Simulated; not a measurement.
# TiAgTe6 (element-swapped structure): how the settings move a single-point run

Question: which choices in the input matter for TiAgTe6 (element-swapped structure)?

Method: reference: DFT PBE, plane waves, PAW, scalar-relativistic, no spin polarisation.

1 further run of the same task is left out (set aside as unsound or not needed).

## 1. The structure to begin with

It takes space group P-1 (No. 2, triclinic). Conventional cell: a = 6.849 Å, b = 6.850 Å, c = 7.532 Å, α = 91.28°, β = 116.97°, γ = 118.47°. Te (site symmetry 1) has 1 Ti at 2.45 Å and 1 Ag at 3.05 Å as nearest neighbours. Ti (site symmetry -1) is surrounded by 6 Te at 2.45 to 2.53 Å. Around Te (site symmetry 1) lie 1 Ti at 2.51 Å and 1 Ag at 2.89 Å. Te (site symmetry 1) has 1 Ti at 2.53 Å and 1 Ag at 2.82 Å as nearest neighbours. Ag (site symmetry -1) is surrounded by 6 Te at 2.82 to 3.05 Å.

As a file:

```
Te Ti Ag
1.0
     6.84856    0.00000    0.00000
    -3.26533    6.02150    0.00000
    -0.16694   -3.97778    6.39389
Te Ti Ag
6 1 1
Cartesian
  2.4170 -0.2307 4.6266
  0.9993 2.2744 1.7673
  -1.1480 2.3892 4.6528
  4.5643 -0.3455 1.7411
  5.3785 -2.1578 4.6861
  -1.9623 4.2015 1.7078
  3.3408 -1.9889 3.1969
  0.0000 0.0000 0.0000
```

## 2. The reference run

Contents of input.yaml:

```yaml
crystal:
  lattice:
    - [6.848559, 0.0, 0.0]
    - [-3.265329, 6.021503, 0.0]
    - [-0.16694, -3.977779, 6.393886]
  atoms:
    - { symbol: Te, position: [0.5802, 0.4397, 0.7236] }
    - { symbol: Te, position: [0.4198, 0.5603, 0.2764] }
    - { symbol: Ti, position: [0.5, 0.0, 0.5] }
    - { symbol: Te, position: [0.2685, 0.8775, 0.7277] }
    - { symbol: Te, position: [0.7315, 0.1225, 0.2723] }
    - { symbol: Te, position: [0.8632, 0.1258, 0.7329] }
    - { symbol: Te, position: [0.1368, 0.8742, 0.2671] }
    - { symbol: Ag, position: [0.0, 0.0, 0.0] }
kpoints:
  mp_grid: { grid: [3, 4, 3], shift: [0.5, 0.5, 0.0] }
magnetization:
  spin_polarized: false
scf:
  occupations: { method: fermi_dirac, width: 0.0625 }
hamiltonian:
  pseudopotentials: { kind: paw }
  xc: pbe
basis:
  ecutwfc: 420
output:
  forces: true
  stress: true
  eigenvalues: true
```

Launch:

```
dft run input.yaml --threads 1 --pin off --max-ram 2560MiB --backend cpu --events-out ev --progress --plain --runs-dir out
```

Output (excerpt; [...] marks lines left out):

```text
Warning: RAYON_NUM_THREADS=1 ignored (pool sized by the plan → 1); use --threads N
[...]
Pseudopotentials: kind: paw
Pseudopotential: Te, paw, valence charge 16, recommended cutoff 420 eV (normal), Te.paw
Pseudopotential: Ti, paw, valence charge 12, recommended cutoff 420 eV (normal), Ti.paw
Pseudopotential: Ag, paw, valence charge 19, recommended cutoff 420 eV (normal), Ag.paw
Functional definition: PBE
[...]
Crystal: 8 atoms, lattice volume = 263.675 Å³
Basis set: ecut = 420 eV, 5177 PW (Γ), exchange–correlation on 96×96×108 points (8 copies of the dense FFT grid, shifted against one another)
Bands: 77, of which v1, the nominal top of the filled ones, is band 64 counted from 1 (63 counted from 0)
Symmetry: 2 space group operations
Space group: P-1 (ITA 2), of the structure as read, at distance tolerance 6.4e-5 Å
k-points: 18 of 36
[...]
SCF iter   1: F=—  HF=-51967.908605 eV  |F-HF|=—  |Δ(HF+E_count)|=         —  Δρ=2.80e-3  dr2=2.99e-2  ethr=1.77e-3  ⟨swp⟩=7.1  Hψ=5350  notcnv=0  defer=20
[...]
SCF iter   7: F=-51967.908684 eV  HF=-51967.908684 eV  |F-HF|=9.87e-9  |Δ(HF+E_count)|=   1.59e-7  Δρ=4.85e-6  dr2=6.50e-8  ethr=7.87e-11  ⟨swp⟩=11.3  Hψ=7801  notcnv=0
[...]
SCF converged after 7 iterations
Free energy (F): -51967.908684 eV
[...]
E sigma→0 (E₀):  -51967.853182 eV
Entropy (-TS):   -0.111004 eV (-13.875 meV/atom)
Fermi energy:    7.861714 eV
[...]
--- Forces (eV/Å), atoms counted from 1 ---
  atom   1  Te    -1.16052537     1.99251852     1.43017384
  atom   2  Te     1.16052537    -1.99251852    -1.43017384
  atom   3  Ti     0.00000000     0.00000000     0.00000000
  atom   4  Te    -0.71303741    -1.55535513     0.92875974
  atom   5  Te     0.71303741     1.55535513    -0.92875974
  atom   6  Te     1.45936384     0.24416341     0.96091649
  atom   7  Te    -1.45936384    -0.24416341    -0.96091649
  atom   8  Ag     0.00000000     0.00000000     0.00000000
[...]
--- Stress (GPa, compression-positive) ---
        4.687825      -0.699743      -0.814207
       -0.699742       5.467516       0.590635
       -0.814207       0.590634       3.576635
  P = ⅓ Tr σ = 4.5773 GPa (45.773 kbar)
--- Band table (eV; the first three rows and the last of 18) ---
[...]
```

Run time: 21 s. Hardware: 1 thread of Intel Xeon Platinum 8259CL at 2.50GHz (Skylake/Cascade Lake), shared host; peak memory 0.73 GiB.

## 3. Variant: mixing.algorithm broyden, mixing.beta 0.3, mixing.ndim 4, xc rpbe, hubbard.sites [{species: Ag, l: d, u_eff: 5.0}], hubbard.double_counting fll

Changes to input.yaml since step 2:

```diff
@@ -20,5 +20,7 @@
   occupations: { method: fermi_dirac, width: 0.0625 }
+  mixing: { algorithm: broyden, beta: 0.3, ndim: 4 }
 hamiltonian:
   pseudopotentials: { kind: paw }
-  xc: pbe
+  xc: rpbe
+  hubbard: { sites: [{ species: Ag, l: d, u_eff: 5.0 }], double_counting: fll }
 basis:
```

Launch:

```
dft run input.yaml --threads 1 --pin off --max-ram 2560MiB --backend cpu --events-out ev --progress --plain --runs-dir out
```

Output:

```text
Warning: RAYON_NUM_THREADS=1 ignored (pool sized by the plan → 1); use --threads N
Te: projections on atomic orbitals take those of the free atom [Kr] 4d10 5s2 5p4, of charge +0.00 (hamiltonian.pseudopotentials.projection_atoms); the dataset's partial waves leave at most 7.8e-6 of an orbital's norm unspanned inside its sphere
Ti: projections on atomic orbitals take those of the free atom [Ne] 3s2 3p6 3d2 4s2, of charge +0.00 (hamiltonian.pseudopotentials.projection_atoms); the dataset's partial waves leave at most 4.1e-7 of an orbital's norm unspanned inside its sphere
Ag: projections on atomic orbitals take those of the free atom [Ar 3d10] 4s2 4p6 4d10 5s1, of charge +0.00 (hamiltonian.pseudopotentials.projection_atoms); the dataset's partial waves leave at most 1.2e-5 of an orbital's norm unspanned inside its sphere
Engine: dft, x86_64-unknown-linux-gnu
[... 4 set-up lines as earlier in the session ...]
Functional definition: RPBE
  parameter kappa = 0.804
  parameter beta = 0.06672455060314922
  exchange = rpbe_x(kappa = kappa, mu = beta*pi^2/3)
  correlation = pbe_c(beta = beta)
Crystal: 8 atoms, lattice volume = 263.675 Å³
Basis set: ecut = 420 eV, 5177 PW (Γ), exchange–correlation on 96×96×108 points (8 copies of the dense FFT grid, shifted against one another)
Bands: 77, of which v1, the nominal top of the filled ones, is band 64 counted from 1 (63 counted from 0)
[... 2 set-up lines as earlier in the session ...]
k-points: 18 of 36
Non-local potential: Te, projectors of the file, l = 0: 2, l = 1: 2, l = 2: 2, l = 3: 2
Non-local potential: Ti, projectors of the file, l = 0: 3, l = 1: 2, l = 2: 3, l = 3: 1
Non-local potential: Ag, projectors of the file, l = 0: 3, l = 1: 2, l = 2: 2, l = 3: 1
PAW form: soft (Blöchl's): semilocal exchange-correlation on the pseudo side does not see the compensation charge
PAW frozen core: Te, regenerated for the run's functional, and the local potential with it (the file was generated under x = pbe(κ = 0.804, μ = 0.2195149727645171), c = pbe(β = 0.06672455060314922))
PAW frozen core: Ti, regenerated for the run's functional, and the local potential with it (the file was generated under x = pbe(κ = 0.804, μ = 0.2195149727645171), c = pbe(β = 0.06672455060314922))
PAW frozen core: Ag, regenerated for the run's functional, and the local potential with it (the file was generated under x = pbe(κ = 0.804, μ = 0.2195149727645171), c = pbe(β = 0.06672455060314922))
PAW one-centre angular grid: Te, 590 points (default); XC on 64 Gauss nodes
PAW one-centre angular grid: Ti, 590 points (default); XC on 64 Gauss nodes
PAW one-centre angular grid: Ag, 590 points (default); XC on 64 Gauss nodes
Initial density: superposition of atomic densities (chi_scale 0.1, normalization cell, long waves of neutral atoms under a Hubbard term (reshape's long-wave potential 0.01 eV rms, cloud 2.98 Å wide))
Initial wavefunctions: pseudopotential atomic-orbital guess
Functional: x = rpbe, c = pbe(β = 0.06672455060314922)
SCF iter   1: F=—  HF=-52043.332864 eV  |F-HF|=—  |Δ(HF+E_count)|=         —  Δρ=1.64e-1  dr2=1.74e2  ethr=3.10e-3  ⟨swp⟩=7.4  Hψ=5567  notcnv=0  defer=12
preconditioner: auto → LDOS  [metal: Δε(μ)=0.009 eV  Ē_g=7.874 eV  σ=0.062 eV  W_gap=0.03  n_scr=58 (ndim 4)  ℏωp=16.3 eV  f_vac=0.057  D(μ)=8.82/eV (n_scr^D=62)  β=0.3 kept]
SCF iter   2: F=—  HF=-52035.160862 eV  |F-HF|=—  |Δ(HF+E_count)|=    8.17e0  Δρ=4.94e-2  dr2=2.45e1  ethr=3.10e-3  ⟨swp⟩=4.0  Hψ=3203  notcnv=0  defer=37  κ⁻¹=1.0e0(r=1)
SCF iter   3: F=—  HF=-52033.549272 eV  |F-HF|=—  |Δ(HF+E_count)|=    1.61e0  Δρ=3.01e-2  dr2=7.28e0  ethr=3.10e-3  ⟨swp⟩=3.0  Hψ=1699  notcnv=0  defer=37  κ⁻¹=5.8e-3(r=2)
SCF iter   4: F=—  HF=-52032.848272 eV  |F-HF|=—  |Δ(HF+E_count)|=   7.01e-1  Δρ=1.44e-2  dr2=3.24e-1  ethr=3.10e-3  ⟨swp⟩=3.1  Hψ=2963  notcnv=0  defer=37  κ⁻¹=6.7e-5(r=3)
SCF iter   5: F=—  HF=-52032.984535 eV  |F-HF|=—  |Δ(HF+E_count)|=   1.36e-1  Δρ=7.58e-3  dr2=2.11e-1  ethr=2.55e-4  ⟨swp⟩=2.0  Hψ=2476  notcnv=0  defer=50  κ⁻¹=4.5e-5(r=4)
SCF iter   6: F=—  HF=-52032.975757 eV  |F-HF|=—  |Δ(HF+E_count)|=   8.78e-3  Δρ=3.07e-3  dr2=2.26e-2  ethr=1.66e-4  ⟨swp⟩=2.0  Hψ=1476  notcnv=0  defer=50  κ⁻¹=2.9e-5(r=4)
SCF iter   7: F=—  HF=-52032.984592 eV  |F-HF|=—  |Δ(HF+E_count)|=   8.84e-3  Δρ=1.12e-3  dr2=6.24e-3  ethr=1.78e-5  ⟨swp⟩=2.0  Hψ=2654  notcnv=0  defer=50  κ⁻¹=3.7e-5(r=4)
SCF iter   8: F=—  HF=-52032.984328 eV  |F-HF|=—  |Δ(HF+E_count)|=   2.64e-4  Δρ=8.34e-4  dr2=2.31e-3  ethr=4.91e-6  ⟨swp⟩=1.0  Hψ=1336  notcnv=0  defer=50  κ⁻¹=4.0e-4(r=4)
SCF iter   9: F=—  HF=-52032.984336 eV  |F-HF|=—  |Δ(HF+E_count)|=   7.55e-6  Δρ=2.82e-4  dr2=1.54e-4  ethr=1.82e-6  ⟨swp⟩=2.9  Hψ=2474  notcnv=0  defer=50  κ⁻¹=1.2e-3(r=4)
SCF iter  10: F=—  HF=-52032.984314 eV  |F-HF|=—  |Δ(HF+E_count)|=   2.20e-5  Δρ=2.21e-4  dr2=7.55e-5  ethr=1.22e-7  ⟨swp⟩=1.0  Hψ=1336  notcnv=0  defer=50  κ⁻¹=2.1e-4(r=4)
SCF iter  11: F=—  HF=-52032.984285 eV  |F-HF|=—  |Δ(HF+E_count)|=   2.94e-5  Δρ=7.96e-5  dr2=9.35e-6  ethr=5.95e-8  ⟨swp⟩=2.9  Hψ=2610  notcnv=0  defer=50  κ⁻¹=1.4e-4(r=4)
SCF iter  12: F=—  HF=-52032.984289 eV  |F-HF|=—  |Δ(HF+E_count)|=   4.45e-6  Δρ=5.38e-5  dr2=5.43e-6  ethr=7.36e-9  ⟨swp⟩=2.0  Hψ=1852  notcnv=0  defer=50  κ⁻¹=7.4e-4(r=4)
SCF iter  13: F=—  HF=-52032.984291 eV  |F-HF|=—  |Δ(HF+E_count)|=   1.97e-6  Δρ=3.10e-5  dr2=1.89e-6  ethr=4.27e-9  ⟨swp⟩=2.1  Hψ=1567  notcnv=0  defer=50  κ⁻¹=2.5e-2(r=4)
SCF iter  14: F=—  HF=-52032.984291 eV  |F-HF|=—  |Δ(HF+E_count)|=   3.73e-8  Δρ=2.22e-5  dr2=8.46e-7  ethr=1.49e-9  ⟨swp⟩=1.4  Hψ=1356  notcnv=0  defer=50  κ⁻¹=2.2e-3(r=4)
SCF iter  15: F=—  HF=-52032.984291 eV  |F-HF|=—  |Δ(HF+E_count)|=   2.26e-7  Δρ=1.04e-5  dr2=1.90e-7  ethr=6.66e-10  ⟨swp⟩=2.0  Hψ=2330  notcnv=0  defer=50  κ⁻¹=2.2e-3(r=4)
SCF iter  16: F=-52032.984291 eV  HF=-52032.984291 eV  |F-HF|=8.40e-9  |Δ(HF+E_count)|=   1.52e-7  Δρ=4.40e-6  dr2=4.02e-8  ethr=7.87e-11  ⟨swp⟩=14.9  Hψ=6166  notcnv=0
SCF 1 converged in 16 iterations: F = -52032.984291 eV  dr2 = 4.02e-8
SCF converged after 16 iterations
Stability not checked: this state was not tested for a lower state beside it, because the mixer in use, unlike msr1, does not test its closes by its own steps (another_mixer; see scf.mixing.algorithm and scf.lower_state_search)
Free energy (F): -52032.984291 eV
Harris-Foulkes:  -52032.984291 eV  (|F-HF|=8.40e-9)
Internal energy: -52032.870371 eV  (E = F + TS)
E sigma→0 (E₀):  -52032.927331 eV
Entropy (-TS):   -0.113921 eV (-14.240 meV/atom)
Fermi energy:    7.950095 eV
--- Per-component energies (eV) ---
  E_band       = -2279.532821
  E_kinetic    = 1888.724750
  E_local      = -13707.347184  (includes V_loc(G=0)·N_el)
  E_nonlocal   = -1779.414738
  E_hartree    = 7590.824196
  E_xc         = -1028.330857
  E_vxc        = -978.863488  (∫ρ·V_xc dr)
  E_hubbard    = 0.337958  (on-site DFT+U / exact-exchange correction)
  E_vhub       = -23.977895  (the Hubbard potential's part of the band-sum identity)
  E_paw        = -32990.575419  (= ΣΔE_a)
  E_vpaw       = -2860.300085  (= ΣTr[D̂ρ^β])
  E_aug_tail   = -0.000657  (compensation charges beyond the density's cutoff)
  E_ewald      = -12006.691608
  E_core_change = -0.396811  (= ΣΔE_core)
  E_smearing   = -0.113921  (= −TS)
  E_closure    = -0.000000  (closes the sum)
  Σ components = -52032.984291   (vs F -52032.984291, Δ=0.00e0)
--- Forces (eV/Å), atoms counted from 1 ---
  atom   1  Te    -1.23284720     1.93857153     1.40280833
  atom   2  Te     1.23284720    -1.93857153    -1.40280833
  atom   3  Ti     0.00000000     0.00000000     0.00000000
  atom   4  Te    -0.60946532    -1.56095803     0.85735214
  atom   5  Te     0.60946532     1.56095803    -0.85735214
  atom   6  Te     1.39782080     0.37595979     0.87733089
  atom   7  Te    -1.39782080    -0.37595979    -0.87733089
  atom   8  Ag     0.00000000     0.00000000     0.00000000
  max |Σ_I F_I| component: 0.00e0 eV/Å
--- Stress (GPa, compression-positive) ---
        6.621294      -0.709622      -0.864109
       -0.709624       7.371462       0.484273
       -0.864109       0.484273       5.818608
  P = ⅓ Tr σ = 6.6038 GPa (66.038 kbar)
--- Band table (eV; the first three rows and the last of 18) ---
  k-point 0: bands = ["-83.4337", "-48.8362", "-46.9717", "-46.9375", "-46.9130", "-28.8774", "-28.8679", "-28.8655", "-28.8643", "-28.8635", "-28.8588", "-28.8569", "-28.8527", "-28.8494", "-28.8472", "-28.8470", "-28.8449", "-28.8411", "-28.8299", "-28.8222", "-28.8213", "-28.8187", "-28.8069", "-28.7995", "-28.7979", "-28.7861", "-28.7855", "-28.7849", "-28.7836", "-28.7803", "-28.7785", "-28.7733", "-28.7694", "-28.7674", "-28.7653", "-25.1636", "-25.1217", "-25.1196", "-4.0985", "-2.7546", "-2.7397", "-2.5532", "-2.4290", "-2.3867", "1.4826", "1.5157", "1.5499", "1.5779", "1.6200", "3.1953", "4.1613", "4.2545", "4.4177", "4.6643", "4.8887", "5.2524", "5.7166", "6.0919", "6.6281", "6.9658", "7.1107", "7.5097", "7.7970", "8.0179", "8.2661", "8.3439", "8.7020", "9.3963", "9.5571", "9.6033", "11.4694", "11.8703", "12.4963", "13.4830", "13.8559", "13.9535", "14.5240"]
  k-point 1: bands = ["-83.4337", "-48.8362", "-46.9717", "-46.9375", "-46.9130", "-28.8773", "-28.8678", "-28.8659", "-28.8645", "-28.8635", "-28.8587", "-28.8563", "-28.8527", "-28.8492", "-28.8472", "-28.8470", "-28.8448", "-28.8413", "-28.8300", "-28.8225", "-28.8212", "-28.8188", "-28.8068", "-28.7997", "-28.7976", "-28.7862", "-28.7850", "-28.7850", "-28.7838", "-28.7808", "-28.7782", "-28.7732", "-28.7696", "-28.7676", "-28.7652", "-25.1636", "-25.1217", "-25.1196", "-3.9022", "-3.0896", "-2.7858", "-2.5797", "-2.3881", "-2.3400", "1.4555", "1.4727", "1.5433", "1.5739", "1.6322", "3.7476", "3.9862", "4.5748", "4.7447", "4.9276", "5.3036", "5.3641", "5.5015", "5.7031", "6.3405", "6.6018", "6.9488", "7.0993", "7.4658", "7.9088", "8.1050", "8.2956", "8.5214", "9.5512", "9.6753", "9.8440", "10.9881", "11.5922", "12.7638", "13.4490", "13.8952", "14.4320", "14.5058"]
  k-point 2: bands = ["-83.4337", "-48.8362", "-46.9717", "-46.9375", "-46.9130", "-28.8772", "-28.8680", "-28.8655", "-28.8642", "-28.8636", "-28.8588", "-28.8572", "-28.8528", "-28.8493", "-28.8472", "-28.8471", "-28.8445", "-28.8413", "-28.8300", "-28.8221", "-28.8213", "-28.8188", "-28.8068", "-28.7997", "-28.7976", "-28.7863", "-28.7853", "-28.7849", "-28.7836", "-28.7805", "-28.7785", "-28.7732", "-28.7694", "-28.7674", "-28.7654", "-25.1636", "-25.1217", "-25.1196", "-4.0623", "-2.8860", "-2.6529", "-2.5639", "-2.4723", "-2.3502", "1.4413", "1.5011", "1.5491", "1.6073", "1.6245", "3.3517", "3.9973", "4.1902", "4.5599", "4.8008", "5.1142", "5.2262", "5.7700", "6.0491", "6.4667", "6.6907", "7.1674", "7.3257", "7.6874", "8.0721", "8.1357", "8.5304", "8.7158", "9.3880", "9.5438", "9.7787", "11.2085", "12.1841", "12.2611", "13.3307", "13.8265", "14.2038", "14.2886"]
  k-point 17: bands = ["-83.4337", "-48.8362", "-46.9717", "-46.9375", "-46.9130", "-28.8777", "-28.8674", "-28.8657", "-28.8643", "-28.8637", "-28.8586", "-28.8565", "-28.8532", "-28.8494", "-28.8472", "-28.8464", "-28.8451", "-28.8415", "-28.8299", "-28.8221", "-28.8214", "-28.8187", "-28.8069", "-28.7997", "-28.7976", "-28.7863", "-28.7851", "-28.7850", "-28.7839", "-28.7800", "-28.7784", "-28.7736", "-28.7693", "-28.7673", "-28.7653", "-25.1636", "-25.1217", "-25.1196", "-3.8251", "-2.9806", "-2.7140", "-2.6806", "-2.5734", "-2.3856", "1.3133", "1.5233", "1.5531", "1.6055", "1.6234", "3.5722", "4.2672", "4.7057", "4.7430", "4.9930", "5.1468", "5.3892", "5.5848", "5.9769", "6.1849", "6.5995", "6.9296", "7.1228", "7.6907", "7.8012", "8.1048", "8.2643", "8.7015", "9.2923", "9.5373", "9.9418", "10.9371", "12.1258", "12.9306", "13.3994", "13.6840", "14.0017", "14.1393"]
Occupation matrices written to <dir>
```

It took 42 s on 1 thread of Intel Xeon Platinum 8259CL at 2.50GHz (Skylake/Cascade Lake), shared host; peak memory 0.93 GiB.

Total energies don't compare across a change of functional; the pressure goes from 4.6 to 6.6 GPa and the largest force goes from 2.71 to 2.69 eV/Å. The Hubbard U changed too. Cost: 16 SCF cycles against 7, 42 s against 21 s.

## 4. Changing settings: dr2_threshold 1.0e-11, hubbard.sites [{species: Ti, l: d, u_eff: 3.0}], hubbard.double_counting amf

Changes to input.yaml since step 2:

```diff
@@ -20,2 +20,3 @@
   occupations: { method: fermi_dirac, width: 0.0625 }
+  convergence: { dr2_threshold: 1.0e-11 }
 hamiltonian:
@@ -23,2 +24,3 @@
   xc: pbe
+  hubbard: { sites: [{ species: Ti, l: d, u_eff: 3.0 }], double_counting: amf }
 basis:
```

Launch:

```
dft run input.yaml --threads 1 --pin off --max-ram 2560MiB --backend cpu --events-out ev --progress --plain --runs-dir out
```

Output (excerpt; [...] marks lines left out):

```text
Warning: RAYON_NUM_THREADS=1 ignored (pool sized by the plan → 1); use --threads N
Te: projections on atomic orbitals take those of the free atom [Kr] 4d10 5s2 5p4, of charge +0.00 (hamiltonian.pseudopotentials.projection_atoms); the dataset's partial waves leave at most 7.8e-6 of an orbital's norm unspanned inside its sphere
Ti: projections on atomic orbitals take those of the free atom [Ne] 3s2 3p6 3d2 4s2, of charge +0.00 (hamiltonian.pseudopotentials.projection_atoms); the dataset's partial waves leave at most 4.1e-7 of an orbital's norm unspanned inside its sphere
Ag: projections on atomic orbitals take those of the free atom [Ar 3d10] 4s2 4p6 4d10 5s1, of charge +0.00 (hamiltonian.pseudopotentials.projection_atoms); the dataset's partial waves leave at most 1.2e-5 of an orbital's norm unspanned inside its sphere
[...]
[... 1 set-up line as earlier in the session ...]
[...]
SCF converged after 19 iterations
Free energy (F): -51968.067791 eV
[...]
E sigma→0 (E₀):  -51968.012786 eV
Entropy (-TS):   -0.110011 eV (-13.751 meV/atom)
Fermi energy:    7.869042 eV
[...]
DFT+U double counting: amf (around mean field; hamiltonian.hubbard.double_counting)
--- Forces (eV/Å), atoms counted from 1 ---
  atom   1  Te    -1.17126062     1.99391794     1.44359934
  atom   2  Te     1.17126062    -1.99391794    -1.44359934
  atom   3  Ti     0.00000000     0.00000000     0.00000000
  atom   4  Te    -0.70764189    -1.55028011     0.92948049
  atom   5  Te     0.70764189     1.55028011    -0.92948049
  atom   6  Te     1.44178465     0.25331914     0.95223640
  atom   7  Te    -1.44178465    -0.25331914    -0.95223640
  atom   8  Ag     0.00000000     0.00000000     0.00000000
[...]
--- Stress (GPa, compression-positive) ---
        4.784064      -0.711522      -0.872600
       -0.711522       5.557986       0.595968
       -0.872600       0.595968       3.742553
  P = ⅓ Tr σ = 4.6949 GPa (46.949 kbar)
--- Band table (eV; the first three rows and the last of 18) ---
[...]
Occupation matrices written to <dir>
```

Wall time 50 s (1 thread of Intel Xeon Platinum 8259CL at 2.50GHz (Skylake/Cascade Lake), shared host); peak memory 0.93 GiB.

Changing the convergence setting and Hubbard U moves the energy by -19.9 meV/atom. The U term adds an energy of its own, so the shift says nothing about which run is better. Cost: 19 SCF cycles against 7, 50 s against 21 s.

## 5. Variant: occupations.method gaussian, occupations.width 0.3, accuracy low, spin_polarized left out

Changes to input.yaml since step 2:

```diff
@@ -16,6 +16,4 @@
   mp_grid: { grid: [3, 4, 3], shift: [0.5, 0.5, 0.0] }
-magnetization:
-  spin_polarized: false
 scf:
-  occupations: { method: fermi_dirac, width: 0.0625 }
+  occupations: { method: gaussian, width: 0.3 }
 hamiltonian:
@@ -29 +27,2 @@
   eigenvalues: true
+accuracy: low
```

Launch:

```
dft run input.yaml --threads 1 --pin off --max-ram 2560MiB --backend cpu --events-out ev --progress --plain --runs-dir out
```

Output (excerpt; [...] marks lines left out):

```text
Warning: RAYON_NUM_THREADS=1 ignored (pool sized by the plan → 1); use --threads N
[...]
[... 5 set-up lines as earlier in the session ...]
[...]
Crystal: 8 atoms, lattice volume = 263.675 Å³
Basis set: ecut = 420 eV, 5177 PW (Γ), exchange–correlation on 96×96×108 points (8 copies of the dense FFT grid, shifted against one another)
Bands: 77, of which v1, the nominal top of the filled ones, is band 64 counted from 1 (63 counted from 0)
[... 2 set-up lines as earlier in the session ...]
k-points: 18 of 36
[...]
SCF converged after 7 iterations
Free energy (F): -51968.046562 eV
[...]
E sigma→0 (E₀):  -51967.857560 eV
Entropy (-TS):   -0.378005 eV (-47.251 meV/atom)
Fermi energy:    7.851723 eV
[...]
--- Forces (eV/Å), atoms counted from 1 ---
  atom   1  Te    -1.15014391     2.00220872     1.45107586
  atom   2  Te     1.15014391    -2.00220872    -1.45107586
  atom   3  Ti     0.00000000     0.00000000     0.00000000
  atom   4  Te    -0.71023960    -1.52893691     0.94593709
  atom   5  Te     0.71023960     1.52893691    -0.94593709
  atom   6  Te     1.46041296     0.22682742     0.97069852
  atom   7  Te    -1.46041296    -0.22682742    -0.97069852
  atom   8  Ag     0.00000000     0.00000000     0.00000000
[...]
--- Stress (GPa, compression-positive) ---
        4.666638      -0.754197      -0.736655
       -0.754196       5.518726       0.647215
       -0.736655       0.647215       3.927427
  P = ⅓ Tr σ = 4.7043 GPa (47.043 kbar)
--- Band table (eV; the first three rows and the last of 18) ---
[...]
```

It took 19 s on 1 thread of Intel Xeon Platinum 8259CL at 2.50GHz (Skylake/Cascade Lake), shared host; peak memory 0.73 GiB.


(Continued in part 2 of 2.)
